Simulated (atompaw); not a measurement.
# A PAW (atompaw) potential for actinium, from input to tests

Do these settings give a usable potential? It is generated, then checked for scattering, ghosts and hardness.

Method: atompaw 4.2.0.5, PBE, scalar-relativistic.

## Step 1: Settings

Typed settings, in words:

- element: actinium (Ac, Z = 89)
- type: PAW
- frozen core: [Xe] 4f14 5d10
- valence charge: 11
- reference configuration: 5f0 6s2 6p6 6d1 7s0.5 7p0 (charge +1.5)
- partial waves: 6s (bound): rc 2.45 bohr; 7s (bound): rc 3.00 bohr; 6p (bound): rc 2.30 bohr; 7p (bound, empty): rc 3.00 bohr; 6d (bound): rc 2.85 bohr; 6d channel at 3.65 Ry: rc 2.85 bohr; 5f (bound, empty): rc 2.20 bohr; 5f channel at -0.2 Ry: rc 2.20 bohr
- local potential: troulliermartins scheme with l = 4 at 0.5 Ry, radius 2.25 bohr
- core correction: smooth core density matched at 2.80 bohr
- augmentation charge: sinc compensation charge, radius 2.80 bohr; PAW radius 3.00 bohr; waves and projectors: custom polynom gramschmidtortho

## Step 2: Generating the potential

Ac.input

```
Ac 89
GGA-PBE scalarrelativistic loggrid 2001 logderivrange -6 5 276
7 7 6 5 0 0
7 0 0.5
7 1 0
6 2 1
5 3 0
0 0 0
c
c
c
c
c
v
v
c
c
c
c
v
v
c
c
c
v
c
v
3
3.00 2.80 2.25 2.80
n
n
y
3.65
n
y
-0.2
n
custom polynom gramschmidtortho sinc
4 0.5 troulliermartins
2.45
3.00
2.30
3.00
2.85
2.85
2.20
2.20
PWSCFOUT
UPFDX 0.0125d0 UPFXMIN -7.d0 UPFZMESH 89.d0
END
```

Launch:

```bash
$ atompaw < Ac.input > Ac.log
```

Output in the file Ac (summary file):

```text
 Completed calculations for Ac (AE)

 Exchange-correlation type: GGA, Perdew-Burke-Ernzerhof

 Radial integration grid is logarithmic 
 r0 =   7.7773785E-05 h =   6.9218669E-03   n =      2001 rmax =   8.0000000E+01

 Scalar relativistic calculation

 AEatom converged in  30 iterations
   nz     =  89.00
   delta  =       8.256473344781E-15

 All Electron Orbital energies:         
  n  l      occupancy      energy
  1  0      2.0000000E+00 -7.8741926E+03
  2  0      2.0000000E+00 -1.4541643E+03
  3  0      2.0000000E+00 -3.6312480E+02
  4  0      2.0000000E+00 -9.0733227E+01
  5  0      2.0000000E+00 -1.9983829E+01
  6  0      2.0000000E+00 -3.6470310E+00
  7  0      5.0000000E-01 -8.2543552E-01
  2  1      6.0000000E+00 -1.2205967E+03
  3  1      6.0000000E+00 -2.9774763E+02
  4  1      6.0000000E+00 -6.9360942E+01
  5  1      6.0000000E+00 -1.3541082E+01
  6  1      6.0000000E+00 -2.1378557E+00
  7  1      0.0000000E+00 -5.3873379E-01
  3  2      1.0000000E+01 -2.3829271E+02
  4  2      1.0000000E+01 -4.6919178E+01
  5  2      1.0000000E+01 -6.5571103E+00
  6  2      1.0000000E+00 -7.5859984E-01
  4  3      1.4000000E+01 -2.2775978E+01
  5  3      0.0000000E+00 -6.4400818E-01

 Total energy
   Total                    :   -51406.93027358468680

 ---
 Completed calculations for Ac (SC)

 Exchange-correlation type: GGA, Perdew-Burke-Ernzerhof

 Radial integration grid is logarithmic 
 r0 =   7.7773785E-05 h =   6.9218669E-03   n =      2001 rmax =   8.0000000E+01

 Scalar relativistic calculation

 SCatom converged in   4 iterations
   nz     =  89.00
   delta  =       1.460223403780E-14

 Valence Electron Orbital energies:         
  n  l      occupancy      energy
   6  0      2.0000000E+00 -3.6470310E+00
   7  0      5.0000000E-01 -8.2543552E-01
   6  1      6.0000000E+00 -2.1378557E+00
   7  1      0.0000000E+00 -5.3873379E-01
   6  2      1.0000000E+00 -7.5859984E-01
   5  3      0.0000000E+00 -6.4400817E-01

 Total energy
   Total                    :   -51406.93027354984224
   Valence                  :     -936.62009838993606

 PAW parameters: 
       lmax =            3
         rc =    3.0072825035512536     
        irc =         1527
   rc_shape =    2.8061581065674051     
    rc_vloc =    2.2642233755283185     
    rc_core =    2.8061581065674051     
   Vloc: Norm-conserving Troullier-Martins with l= 4;e=   5.0000E-01
   Projector type: polynomial pseudization + Gram-Schmidt ortho.
   Sinc^2 compensation charge shape zeroed at   2.8062E+00

 Number of basis functions     8
 No.   n  nodes  l      Energy         Cp coeff         Occ
  1    6    5    0   -0.3647031E+01  0.1000000E+01  0.2000000E+01
  2    7    6    0   -0.8254355E+00  0.1156408E+00  0.5000000E+00
  3    6    4    1   -0.2137856E+01  0.1000000E+01  0.6000000E+01
  4    7    5    1   -0.5387338E+00  0.8137613E-01  0.0000000E+00
  5    6    3    2   -0.7585998E+00  0.1000000E+01  0.1000000E+01
  6  999    4    2    0.3650000E+01  0.3418913E+00  0.0000000E+00
  7    5    1    3   -0.6440082E+00  0.1000000E+01  0.0000000E+00
  8  999    2    3   -0.2000000E+00  0.3852677E-01  0.0000000E+00

 Eigenvalues of overlap operator (in the basis of projectors):
    1        3.30524078E-01
    2        4.06683533E-01
    3        6.76918366E-01
    4        1.11237930E+00
    5        3.13992514E+00
    6        1.80326856E+01
    7        2.11902520E+01
    8        6.19688359E+01

 Orbital leakage outside PAW augmentation regions
   orb  is_core?  %out_of_sphere
   1 0    T           0.00
   2 0    T           0.00
   3 0    T           0.00
   4 0    T           0.00
   5 0    T           0.00
   6 0    F           1.18
   7 0    F          77.69
   2 1    T           0.00
   3 1    T           0.00
   4 1    T          -0.00
   5 1    T           0.00
   6 1    F           6.86
   7 1    F          92.05
   3 2    T           0.00
   4 2    T           0.00
   5 2    T           0.01
   6 2    F          46.00
   4 3    T           0.00
   5 3    F          11.53

 Summary of PAW energies
   Total valence energy     :   -936.62009938641302
   Smooth energy            :    -15.74234316416880
   One center               :   -920.87775622224422
   Smooth kinetic           :     16.14260849043418
   Vloc energy              :    -29.86845009015681
   Smooth exch-corr         :    -10.16859736264667
   One-center xc            :   -878.96230387148023
```

Wall time 14 s (1 thread, shared host).

Partial waves on a coarse radial grid (AE all-electron, PS pseudo):

```
r (bohr)    7p AE    7p PS    5f AE   5f PS
   0.115   0.0777  -0.0034  -0.1442  0.0001
   0.231  -0.0835  -0.0133  -0.3386  0.0014
   0.346  -0.0737  -0.0292  -0.2559  0.0067
   0.462   0.0634  -0.0503  -0.0257  0.0203
   0.577   0.1525  -0.0752   0.2177  0.0460
   0.692   0.1549  -0.1024   0.4204  0.0873
   0.808   0.0935  -0.1306   0.5695  0.1460
   0.923   0.0040  -0.1577   0.6664  0.2199
   1.038  -0.0872  -0.1822   0.7231  0.3051
   1.154  -0.1654  -0.2026   0.7503  0.3958
   1.269  -0.2220  -0.2171   0.7564  0.4820
   1.385  -0.2565  -0.2248   0.7484  0.5567
   1.500  -0.2694  -0.2245   0.7309  0.6115
   1.615  -0.2639  -0.2160   0.7071  0.6431
   1.731  -0.2429  -0.1989   0.6790  0.6514
   1.846  -0.2101  -0.1736   0.6487  0.6400
   1.962  -0.1681  -0.1406   0.6169  0.6154
   2.077  -0.1202  -0.1012   0.5850  0.5849
   2.192  -0.0685  -0.0566   0.5533  0.5533
   2.308  -0.0144  -0.0078   0.5221  0.5221
   2.423   0.0396   0.0428   0.4921  0.4921
   2.538   0.0928   0.0940   0.4633  0.4633
   2.654   0.1447   0.1450   0.4355  0.4355
   2.769   0.1937   0.1937   0.4094  0.4094
   2.885   0.2401   0.2401   0.3844  0.3844
   3.000   0.2828   0.2828   0.3610  0.3610
```

## Step 3: Logarithmic derivatives

Taken from the files of the generation run. The phase is arctan(r·u′/u) with u = r·R, unwrapped, with energies in Ry. A pole is an energy at which the radial function vanishes at the test radius. The pseudo phase is shifted by a multiple of π to meet the all-electron one at the reference energy. Levels narrower than the energy grid can be missing from the poles. The last column is the largest difference on the grid between −1 and +1 Ry.

```tsv
channel	radius (bohr)	reference (Ry)	poles AE	poles PS	window around the reference with phases within 0.05 rad (Ry)	largest difference near zero (rad)
s	3.01	-0.83	-3.54, 2.37	-3.54, -1.06, 2.37	-1.0 to 4.5	0.016
p	3.01	-0.54	-1.78, 4.16	-1.78, 1.30	below 0.4	0.722
d	3.01	-0.76	0.47	0.47	the whole range	0.001
f	3.01	-0.64	-0.41, 3.65	-0.41, 3.73	the whole range	0.002
```

Phases (rad) along the scan:

| E (Ry) | p AE | p PS | s AE | s PS |
| --- | --- | --- | --- | --- |
| -6.00 | 1.411 | 1.410 | 1.404 | 4.545 |
| -5.52 | 1.400 | 1.399 | 1.391 | 4.532 |
| -5.04 | 1.387 | 1.386 | 1.372 | 4.513 |
| -4.56 | 1.370 | 1.369 | 1.341 | 4.482 |
| -4.08 | 1.346 | 1.345 | 1.252 | 4.393 |
| -3.60 | 1.309 | 1.308 | -1.482 | 1.660 |
| -3.12 | 1.235 | 1.233 | -1.730 | 1.411 |
| -2.64 | 0.966 | 0.964 | -1.791 | 1.349 |
| -2.16 | -1.189 | -1.189 | -1.849 | 1.291 |
| -1.68 | -1.608 | -1.609 | -1.929 | 1.209 |
| -1.20 | -1.718 | -1.718 | -2.078 | 1.058 |
| -0.72 | -1.799 | -1.799 | -2.458 | -2.457 |
| -0.24 | -1.900 | -1.900 | -3.497 | -3.481 |
| 0.24 | -2.083 | -2.097 | -4.231 | -4.220 |
| 0.72 | -2.584 | -2.849 | -4.475 | -4.468 |
| 1.20 | -3.728 | -4.519 | -4.585 | -4.581 |
| 1.68 | -4.291 | -5.790 | -4.650 | -4.648 |
| 2.16 | -4.485 | -7.319 | -4.696 | -4.695 |
| 2.64 | -4.578 | -7.589 | -4.732 | -4.733 |
| 3.12 | -4.635 | -7.694 | -4.765 | -4.769 |
| 3.60 | -4.676 | -7.754 | -4.798 | -4.808 |
| 4.08 | -4.707 | -7.795 | -4.836 | -4.858 |
| 4.56 | -4.735 | -7.826 | -4.886 | -4.938 |

## Step 4: Cutoff and ghost test in a Bessel basis

This step uses the generator's waves and projectors in a separate script. Basis: spherical Bessel functions vanishing at 20 bohr, q² up to the cutoff; potential fixed at the reference.

All-electron valence levels (Ry): 6s -3.6470, 7s -0.8254, 6p -2.1379, 7p -0.5387, 6d -0.7586, 5f -0.6440. The lowest levels of each channel (Ry) by cutoff; the last column sums, over occupied levels, occupation times the distance from the level at 400 Ry. A positive value at high cutoff is not a bound level.

| cutoff (Ry) | s #1 | s #2 | s #3 | p #1 | p #2 | d #1 | f #1 | Σ f·Δε (mRy) |
| --- | --- | --- | --- | --- | --- | --- | --- | --- |
| 8 | -3.6465 | -0.8252 | -0.3185 | -2.1312 | -0.5385 | -0.7577 | -0.2424 | 42.0 |
| 10 | -3.6468 | -0.8253 | -0.3185 | -2.1371 | -0.5386 | -0.7585 | -0.2643 | 5.1 |
| 12 | -3.6468 | -0.8254 | -0.3185 | -2.1376 | -0.5386 | -0.7585 | -0.3341 | 2.3 |
| 15 | -3.6469 | -0.8254 | -0.3185 | -2.1377 | -0.5387 | -0.7585 | -0.5326 | 1.5 |
| 18 | -3.6470 | -0.8254 | -0.3192 | -2.1378 | -0.5387 | -0.7586 | -0.6085 | 0.5 |
| 21 | -3.6470 | -0.8254 | -0.3578 | -2.1378 | -0.5387 | -0.7586 | -0.6354 | 0.1 |
| 25 | -3.6470 | -0.8254 | -0.6589 | -2.1378 | -0.5387 | -0.7586 | -0.6420 | 0.1 |
| 400 | -3.6470 | -1.0531 | -0.8254 | -2.1379 | -0.5387 | -0.7586 | -0.6440 | 0.0 |

The sum stays within 10 mRy from 10 Ry and within 1 mRy from 18 Ry. The sum leaves out empty levels, which can need more. Ghost test: ghost state, bound below the all-electron valence or empty levels of the same l: s at -14.3 eV.

## Step 5: What came out

```
                                                quantity                                               value
               cutoffs for 10 and 1 mRy, occupied levels                                     10 Ry and 18 Ry
                                            bound ghosts                                      s at -14.33 eV
largest phase difference near zero energy, channels read                                           0.722 rad
         lowest eigenvalue of the overlap (Bessel basis)                                           0.581 (s)
        share of valence orbitals outside the PAW sphere  6s 1 %, 7s 78 %, 6p 7 %, 7p 92 %, 6d 46 %, 5f 12 %
                                                UPF file                                             written
```

**Reading.** A bound ghost (s) makes it unfit for use: electrons can fall into a state that the atom doesn't have. By its cutoff, 10 Ry for the looser tolerance, it is soft on the atom at that tolerance. The slowest occupied level is 6p: taken alone it needs 10 Ry to come within 1 mRy, against 8 Ry for 6s. That counts occupied waves only; other projectors can need more. Of the channels read, p scatters worst near zero energy, by up to 0.72 rad. All of this concerns the isolated atom, not yet a solid.
